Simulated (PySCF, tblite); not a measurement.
# C₄H₈BrClSi₂: geometry, infrared bands and NMR shifts

Wanted: the infrared bands and NMR shifts of C₄H₈BrClSi₂ (`Cl[Si@H](Br)[SiH]1CC=CC1`), by calculation.

Computed with tblite 0.8.0 and PySCF 2.14.0, with density-fitted response routines of our own, on a single molecule in the gas phase. Atoms count from 0, in the outputs and in this text.

## 1. The molecule as given

16 atoms, charge 0, multiplicity 1; geometry from: force field or distance geometry start.

Bonds of the start (Å): Cl0–Si1 2.05, Si1–Br2 2.23, Si1–Si3 2.27, Si3–C4 1.90, C4–C5 1.51, C5–C6 1.34, C6–C7 1.51, C7–Si3 1.91, Si1–H8 1.49, Si3–H9 1.48, C4–H10 1.09, C4–H11 1.10, C5–H12 1.09, C6–H13 1.09, C7–H14 1.09, C7–H15 1.09.

## 2. Optimising the geometry with GFN2-xTB

Job settings and geometry (Å):

```
{"job": {"kind": "relax", "xc": "GFN2-xTB", "basis": "xTB"}, "charge": 0, "multiplicity": 1}
Cl     3.116300     1.975500     1.278500
Si     2.054900     0.221400     1.275800
Br     3.504600    -1.469700     1.386200
Si     0.755200     0.056100    -0.578900
C     -0.652500     1.336700    -0.500100
C     -1.915100     0.514100    -0.367300
C     -1.801000    -0.822100    -0.322400
C     -0.420200    -1.439000    -0.407700
H      1.244500     0.209600     2.526600
H      1.455000     0.057400    -1.882200
H     -0.543500     2.015900     0.340800
H     -0.682300     1.915100    -1.433000
H     -2.879700     1.012200    -0.299200
H     -2.670400    -1.465200    -0.227000
H     -0.215900    -2.028300     0.483700
H     -0.357500    -2.080900    -1.285200
```

Launch:

```bash
OMP_NUM_THREADS=1 python probes_run.py task.json out
```

This one command runs all jobs of the session in turn.

Output:

```text
step      E/eV     max force
  0    -674.44529    1.031
  1    -674.47848    0.784
  2    -674.50052    0.326
  3    -674.51292    0.313
  4    -674.52486    0.306
  5    -674.53670    0.237
  6    -674.54523    0.202
  7    -674.55069    0.171
  8    -674.55439    0.170
  9    -674.55646    0.102
 10    -674.55760    0.084
 11    -674.55841    0.082
 12    -674.55926    0.072
 13    -674.56037    0.089
 14    -674.56151    0.086
 15    -674.56228    0.060
 16    -674.56268    0.050
 17    -674.56298    0.045
 18    -674.56341    0.072
 19    -674.56409    0.088
 20    -674.56493    0.078
 21    -674.56571    0.069
 22    -674.56635    0.075
 23    -674.56697    0.069
 24    -674.56764    0.083
 25    -674.56833    0.087
 26    -674.56898    0.076
 27    -674.56954    0.065
 28    -674.56995    0.058
 29    -674.57024    0.058
 30    -674.57046    0.049
 31    -674.57065    0.038
 32    -674.57079    0.036
 33    -674.57086    0.019
 34    -674.57089    0.019
 35    -674.57091    0.021
 36    -674.57093    0.018
 37    -674.57096    0.016
 38    -674.57099    0.013
 39    -674.57101    0.011
 40    -674.57102    0.009
```

Along the way: (not every step is listed)

| step | energy from step 0 (eV) | largest force (eV/Å) |
| --- | --- | --- |
| 0 | 0.0000 | 1.0308 |
| 1 | -0.0332 | 0.7838 |
| 2 | -0.0552 | 0.3262 |
| 3 | -0.0676 | 0.3132 |
| 4 | -0.0796 | 0.3058 |
| 5 | -0.0914 | 0.2372 |
| 6 | -0.0999 | 0.2020 |
| 7 | -0.1054 | 0.1713 |
| 8 | -0.1091 | 0.1701 |
| 10 | -0.1123 | 0.0836 |
| 12 | -0.1140 | 0.0722 |
| 14 | -0.1162 | 0.0857 |
| 16 | -0.1174 | 0.0504 |
| 18 | -0.1181 | 0.0716 |
| 20 | -0.1196 | 0.0777 |
| 22 | -0.1211 | 0.0748 |
| 24 | -0.1223 | 0.0831 |
| 26 | -0.1237 | 0.0760 |
| 28 | -0.1247 | 0.0577 |
| 30 | -0.1252 | 0.0490 |
| 32 | -0.1255 | 0.0359 |
| 34 | -0.1256 | 0.0186 |
| 35 | -0.1256 | 0.0208 |
| 36 | -0.1256 | 0.0185 |
| 37 | -0.1257 | 0.0163 |
| 38 | -0.1257 | 0.0135 |
| 39 | -0.1257 | 0.0107 |
| 40 | -0.1257 | 0.0095 |

Close pairs (by a distance rule), those that changed most:

| bond | before (Å) | after (Å) | change (Å) |
| --- | --- | --- | --- |
| Si1–Si3 | 2.271 | 2.318 | +0.047 |
| Si1–H8 | 1.490 | 1.460 | -0.030 |
| C5–C6 | 1.342 | 1.321 | -0.021 |
| Cl0–Si1 | 2.050 | 2.030 | -0.020 |
| C6–C7 | 1.515 | 1.500 | -0.015 |
| C4–C5 | 1.513 | 1.499 | -0.013 |
| C5–H12 | 1.088 | 1.080 | -0.007 |
| C4–H11 | 1.098 | 1.091 | -0.007 |

The final coordinates are the input of the step that follows.

## 3. Vibrational analysis with GFN2-xTB

Job settings and geometry (Å):

```
{"job": {"kind": "ir", "xc": "GFN2-xTB", "basis": "xTB"}, "charge": 0, "multiplicity": 1}
Cl     3.188405     1.962004     1.298343
Si     2.072554     0.266573     1.339736
Br     3.491089    -1.458220     1.385171
Si     0.730747     0.061116    -0.538924
C     -0.690609     1.336883    -0.545149
C     -1.925297     0.500269    -0.389989
C     -1.810775    -0.814244    -0.333984
C     -0.449713    -1.436992    -0.429186
H      1.504269     0.173228     2.681513
H      1.483731     0.071990    -1.807446
H     -0.636807     2.078216     0.255091
H     -0.745134     1.900950    -1.477336
H     -2.880082     1.002803    -0.334150
H     -2.665284    -1.466569    -0.228479
H     -0.273489    -2.093119     0.425505
H     -0.401203    -2.075944    -1.312125
```

Output:

```text
mode    cm-1     km/mol
  1      -1.5      1.21
  2      34.4      1.70
  3      52.7      2.87
  4     102.7      6.59
  5     124.8      8.62
  6     133.3      0.74
  7     166.5      3.14
  8     343.0     10.55
  9     346.4      0.16
 10     414.6     43.40
 11     462.9     44.86
 12     516.6     48.18
 13     573.8     70.25
 14     581.4    355.16
 15     631.9    107.73
 16     643.5     13.07
 17     682.8    278.79
 18     698.6     76.30
 19     739.5     24.03
 20     751.7      3.47
 21     805.6     40.46
 22     827.4     54.94
 23     901.2      0.01
 24     981.1      4.88
 25    1020.5      8.49
 26    1085.2      0.64
 27    1107.2     13.28
 28    1133.8     16.24
 29    1229.4      1.32
 30    1243.7     15.61
 31    1312.2      5.11
 32    1459.4      4.89
 33    1465.7      7.05
 34    1720.6     27.22
 35    2156.6    199.30
 36    2244.0    203.36
 37    2948.2     37.73
 38    2954.4     32.03
 39    2978.3     16.35
 40    2981.7     15.79
 41    3064.4     20.67
 42    3080.5     96.98
```

The strongest bands and the atoms that carry them (share of the mass-weighted mode):

| cm⁻¹ | km/mol | atoms |
| --- | --- | --- |
| 574 | 70.2 | H9 88 % |
| 581 | 355.2 | H9 55 %, H8 32 % |
| 632 | 107.7 | H8 52 %, H9 17 % |
| 683 | 278.8 | H8 61 % |
| 699 | 76.3 | H8 36 %, H9 12 %, H13 11 %, H12 11 % |
| 2157 | 199.3 | H9 96 % |
| 2244 | 203.4 | H8 96 % |
| 3080 | 97.0 | H13 53 %, H12 38 % |

## 4. Shielding tensors: PBE0/pcSseg-1

Settings changed since step 3:

```diff
@@ -1,2 +1,2 @@
-{"job": {"kind": "ir", "xc": "GFN2-xTB", "basis": "xTB"}, "charge": 0, "multiplicity": 1}
+{"job": {"kind": "nmr", "xc": "PBE0", "basis": "pcSseg-1"}, "charge": 0, "multiplicity": 1}
 Cl     3.188405     1.962004     1.298343
```

With the program's defaults for keys left out, this is: GIAO PBE0/pcSseg-1 NMR shielding, non-relativistic, gas phase.

Output:

```text
coarse grid: 66968 points
cycle   1  E = -3769.3840216297  dE = -2.793e-01  |g| = 8.171e-01  |ddm| = 3.852e+00
cycle   2  E = -3769.3538043317  dE =  3.022e-02  |g| = 6.593e-01  |ddm| = 1.106e+00
cycle   3  E = -3769.4464086740  dE = -9.260e-02  |g| = 1.890e-01  |ddm| = 8.426e-01
cycle   4  E = -3769.4560747453  dE = -9.666e-03  |g| = 3.117e-02  |ddm| = 2.180e-01
cycle   5  E = -3769.4561788385  dE = -1.041e-04  |g| = 6.697e-03  |ddm| = 3.008e-02
cycle   6  E = -3769.4561881387  dE = -9.300e-06  |g| = 1.610e-03  |ddm| = 1.097e-02
final grid: 136480 points
cycle   7  E = -3769.4561947840  dE =  3.585e-07  |g| = 2.196e-03  |ddm| = 5.529e-03
cycle   8  E = -3769.4561933794  dE =  1.405e-06  |g| = 3.291e-03  |ddm| = 5.815e-03
cycle   9  E = -3769.4561959630  dE = -2.584e-06  |g| = 4.002e-04  |ddm| = 3.188e-03
cycle  10  E = -3769.4561960064  dE = -4.345e-08  |g| = 4.641e-05  |ddm| = 4.770e-04
cycle  11  E = -3769.4561960068  dE = -3.638e-10  |g| = 8.427e-06  |ddm| = 5.088e-05
converged SCF energy = -3769.4561960068

GIAO shielding tensors (ppm)
atom      isotropic    diamagn.    paramagn.     s11        s22        s33       span
  0 Cl     911.660    1146.591    -234.931    787.423    937.178   1010.380    222.957
  1 Si     326.130     874.408    -548.279    274.183    329.152    375.054    100.871
  2 Br    2541.241    3123.704    -582.464   2141.486   2671.380   2810.855    669.369
  3 Si     377.976     880.062    -502.086    328.432    397.598    407.897     79.466
  4 C      168.511     253.613     -85.102    152.076    159.159    194.298     42.222
  5 C       48.500     255.407    -206.907    -60.026     66.722    138.805    198.830
  6 C       48.409     255.459    -207.050    -60.236     65.804    139.660    199.896
  7 C      168.113     253.390     -85.277    150.390    158.212    195.737     45.346
  8 H       25.150      27.452      -2.302     21.641     23.523     30.286      8.644
  9 H       27.081      28.719      -1.637     24.027     25.266     31.951      7.924
 10 H       29.902      31.261      -1.359     24.675     29.144     35.885     11.210
 11 H       29.748      30.116      -0.367     24.849     27.408     36.988     12.139
 12 H       25.631      30.338      -4.707     23.046     26.424     27.423      4.377
 13 H       25.628      30.348      -4.720     23.063     26.552     27.270      4.206
 14 H       29.855      31.228      -1.372     24.403     29.507     35.656     11.253
 15 H       29.713      30.118      -0.405     24.773     27.578     36.788     12.015
```

Run time: 1.8 min. Hardware: 1 thread of Arm Neoverse N1, shared host; peak memory 1.1 GiB.

The references, computed at this level on geometries of the same kind, shield at (ppm): 1H TMS 31.72, 13C TMS 186.9, 29Si TMS 349.2, 35Cl HCl 950, 79Br HBr 2622. Their shielding less the atom's gives the shift. The references are single molecules in the gas phase.

| atoms | environment | σ (ppm) | δ (ppm) | δ scaled to CDCl3 |
| --- | --- | --- | --- | --- |
| C6 | alkene CH | 48.4 | 138.5 | 133.3 |
| C5 | alkene CH | 48.5 | 138.4 | 133.2 |
| C7 | allylic sp3 CH2 bonded to Si | 168.1 | 18.8 | 16.4 |
| C4 | allylic sp3 CH2 bonded to Si | 168.5 | 18.4 | 16.1 |
| H8 | hydrogen on a silicon bonded to Br, Cl, Si | 25.15 | 6.57 | – |
| H13 | hydrogen on an alkene CH | 25.63 | 6.09 | 5.85 |
| H12 | hydrogen on an alkene CH | 25.63 | 6.09 | 5.84 |
| H9 | hydrogen on a silicon bonded to 2 C, Si, in a 5-membered ring | 27.08 | 4.64 | – |
| H15 | hydrogen on an allylic sp3 CH2 bonded to Si | 29.71 | 2.00 | 1.99 |
| H11 | hydrogen on an allylic sp3 CH2 bonded to Si | 29.75 | 1.97 | 1.96 |
| H14 | hydrogen on an allylic sp3 CH2 bonded to Si | 29.86 | 1.86 | 1.86 |
| H10 | hydrogen on an allylic sp3 CH2 bonded to Si | 29.90 | 1.82 | 1.82 |
| Cl0 | chlorine bonded to Si | 912 | 38 | – |
| Si1 | silicon bonded to Br, Cl, Si, H | 326.1 | 23.0 | – |
| Si3 | silicon bonded to 2 C, Si, H, in a 5-membered ring | 378.0 | -28.8 | – |
| Br2 | bromine bonded to Si | 2541 | 81 | – |

The scaled column applies a straight-line fit of computed shieldings to shifts measured in CDCl3, with any fitted terms for Cl, Br or S neighbours (root-mean-square error 0.16 ppm for H, 1.9 ppm for C).

The run also stored atomic charges by several schemes (e):

| atoms | Mulliken | IAO | Hirshfeld | ESP fit |
| --- | --- | --- | --- | --- |
| Cl0 | -0.29 | -0.30 | -0.12 | -0.11 |
| Si1 | 0.59 | 0.59 | 0.25 | 0.03 |
| Br2 | -0.35 | -0.27 | -0.12 | -0.12 |
| Si3 | 0.57 | 0.61 | 0.28 | 0.19 |
| C4 | -0.50 | -0.54 | -0.16 | 0.01 |
| C5 | -0.16 | -0.15 | -0.05 | -0.21 |
| C6 | -0.16 | -0.15 | -0.05 | -0.14 |
| C7 | -0.50 | -0.54 | -0.16 | -0.12 |

Mayer bond orders: Cl0–Si1 0.98, Si1–Br2 0.92, Si1–Si3 0.89, Si3–C4 0.88, C4–C5 1.04, C5–C6 1.92, C6–C7 1.04, C7–Si3 0.88.

Ring of atoms Si3, C4, C5, C6, C7: NICS(0) -2.5, NICS(1) -3.0, NICS(1)zz -1.9 ppm (means of both faces).

The fields below are evaluated on a grid from the run's orbitals.

Frontier orbitals at PBE0/pcSseg-1, with the share of their density that lies nearest to each atom:

| orbital | energy (eV) | lies on |
| --- | --- | --- |
| HOMO | -7.36 | C5, C6 about 32 % each |
| LUMO | -0.78 | Si1 29 %; Br2 14 %; Si3 13 % |

ELF in a plane through or near 5 of the atoms.

Values, 10 rows by 14 columns:
```
0.00 0.00 0.00 0.00 0.00 0.00 0.00 0.00 0.00 0.00 0.00 0.00 0.00 0.00
0.00 0.00 0.12 0.24 0.12 0.00 0.00 0.03 0.01 0.00 0.00 0.00 0.00 0.00
0.00 0.17 0.68 0.82 0.70 0.02 0.39 0.97 0.22 0.01 0.02 0.00 0.00 0.00
0.00 0.51 0.76 0.22 0.75 0.03 0.33 0.98 0.49 0.56 0.98 0.17 0.00 0.00
0.00 0.34 0.72 0.78 0.37 0.51 0.26 0.42 0.74 0.42 0.73 0.05 0.00 0.00
0.00 0.00 0.07 0.35 0.79 0.60 0.52 0.16 0.50 0.36 0.30 0.02 0.00 0.00
0.00 0.29 0.85 0.73 0.73 0.31 0.11 0.60 0.82 0.64 0.99 0.36 0.00 0.00
0.00 0.22 0.86 0.72 0.81 0.03 0.34 1.00 0.65 0.05 0.53 0.02 0.00 0.00
0.00 0.01 0.24 0.49 0.39 0.00 0.02 0.64 0.10 0.00 0.00 0.00 0.00 0.00
0.00 0.00 0.00 0.00 0.00 0.00 0.00 0.00 0.00 0.00 0.00 0.00 0.00 0.00
```
The map spans 12.5 Å across and 9.4 Å up, centred on the molecule. Atoms in the plane (x, y in Å): Si1 (-2.4, -0.1), C5 (1.9, -0.6), C6 (1.8, 0.7), H10 (0.4, -2.1), H14 (0.2, 2.1).

On the surface of density 0.002 e/bohr³ the electrostatic potential runs from -0.56 V near Br2 to 1.30 V near H8.

## 5. Outcome

| quantity | value |
| --- | --- |
| strongest single infrared mode (GFN2-xTB) | 581 cm⁻¹, 355 km/mol |
| zero-point energy (GFN2-xTB) | 66.8 kcal/mol |
| 13C shifts against TMS (PBE0/pcSseg-1) | 138.5, 138.4, 18.8, 18.4 ppm |
| 1H shifts against TMS (PBE0/pcSseg-1) | 6.57, 6.09, 6.09, 4.64, 2.00, 1.97, 1.86, 1.82 ppm |
| 35Cl shifts against HCl (PBE0/pcSseg-1) | 38 ppm |
| 29Si shifts against TMS (PBE0/pcSseg-1) | 23.0, -28.8 ppm |
| 79Br shifts against HBr (PBE0/pcSseg-1) | 81 ppm |
| surface potential, least and greatest | -0.56 V and 1.30 V |

In words: The optimisation took 40 steps and gained 0.126 eV; among the close pairs (by a distance rule), Si1–Si3 changed most, from 2.271 to 2.318 Å. The lowest mode is slightly imaginary (2i cm⁻¹), a soft motion within the noise of the Hessian, so the minimum is not strictly shown. The strongest single mode, at 581 cm⁻¹, moves mainly H9 and H8. Unscaled tight-binding wavenumbers are off by several per cent, some by more. Its intensities can rank the bands wrongly. At PBE0/pcSseg-1: The largest span, 669 ppm, is at Br2, where the paramagnetic term is -582 ppm. At PBE0/pcSseg-1, counted by nearest atom on the grid, the HOMO lies on C5, C6 about 32 % each, the LUMO on Si1 29 %; Br2 14 %. Spin-orbit coupling is left out, which matters for shieldings and couplings at and beside the heavy atoms.
